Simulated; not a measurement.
# Al2Cu6Cl: the cost of one run

Computed with an electronic-structure code (DFT PBE+D3(BJ), scalar-relativistic, plane waves, PAW, unless a step's input says otherwise).

2 further runs of the same task are left out: 2 set aside as unsound or not needed.

### 1 The structure to begin with

The structure is cubic, space group Pm-3m (No. 221). The conventional cell has a = 3.637 Å, b = 3.637 Å, c = 3.637 Å, α = 90.00°, β = 90.00°, γ = 90.00°. Around Al (site symmetry m-3m) lie 12 Cu at 2.57 Å. Cu (site symmetry 4/mmm) has 4 Al at 2.57 Å and 8 Cu at 2.57 Å as nearest neighbours.

Coordinates:

```cif
data_structure
_symmetry_space_group_name_H-M 'P 1'
_symmetry_Int_Tables_number 1
_cell_length_a 3.6374
_cell_length_b 3.6374
_cell_length_c 3.6374
_cell_angle_alpha 90.000
_cell_angle_beta 90.000
_cell_angle_gamma 90.000
_cell_volume 48.12
loop_
_atom_site_label
_atom_site_type_symbol
_atom_site_fract_x
_atom_site_fract_y
_atom_site_fract_z
_atom_site_occupancy
Al1 Al 0.00000 0.00000 0.00000 1
Cu1 Cu 0.50000 0.50000 0.00000 1
Cu2 Cu 0.50000 0.00000 0.50000 1
Cu3 Cu 0.00000 0.50000 0.50000 1
```

Source of the structure: the Materials Project (structure only).

### 6 The grid

Atoms count from 1 in the order of the input.

Cl is moved over the surface cell at a fixed height above a rigid substrate; the origin of the map has the adsorbate above Al7; the height is held at 2.50 Å.

The axes are (1) position of Cl9 along the first surface vector, from above Al7: 6 values from 0.000 to 0.833, periodic; (2) position of Cl9 along the second surface vector, from above Al7: 6 values from 0.000 to 0.833, periodic.

Nothing else is relaxed. Points are written as (first, second).

The two vectors of the plane (Å): (3.624, 0.000, 0.000); (0.000, 3.624, 0.000).

(The set-up runs are not shown.)

### 7 Point (0/6, 0/6) of the map's two axes

File input.yaml:

```yaml
crystal:
  lattice:
    - [3.6239330429, 0.0, 0.0]
    - [0.0, 3.6239330429, 0.0]
    - [0.0, 0.0, 22.8658970397]
  atoms:
    - { symbol: Cu, position: [0.5, 0.0, 0.1749330014] }
    - { symbol: Cu, position: [0.0, 0.5, 0.1749330014] }
    - { symbol: Al, position: [0.0, 0.0, 0.254176187] }
    - { symbol: Cu, position: [0.5, 0.5, 0.254176187] }
    - { symbol: Cu, position: [0.5, 0.0, 0.3332094758] }
    - { symbol: Cu, position: [0.0, 0.5, 0.3332094758] }
    - { symbol: Al, position: [0.0, 0.0, 0.4139744451] }
    - { symbol: Cu, position: [0.5, 0.5, 0.4111126144] }
    - { symbol: Cl, position: [0.0, 0.0, 0.523307571] }
basis:
  ecutwfc: 420
kpoints:
  mp_grid: { grid: [7, 7, 1] }
hamiltonian:
  xc: pbe
  pseudopotentials: { kind: paw, paw: { folder: soft_1 } }
  dispersion: d3bj
scf:
  occupations: { method: gaussian, width: 0.1 }
output:
  forces: true
  eigenvalues: true
efield:
  axis: 3
  dipole_correction: true
  ramp_width: 0.04
```

Launch:

```sh
> dft run input.yaml --threads 1 --pin off --max-ram 3072MiB --backend cpu --events-out ev --progress --plain --runs-dir out
```

What time and memory should one allow on 1 thread of Arm Neoverse N1, shared host?

About 62 s, with a peak of 0.52 GiB.
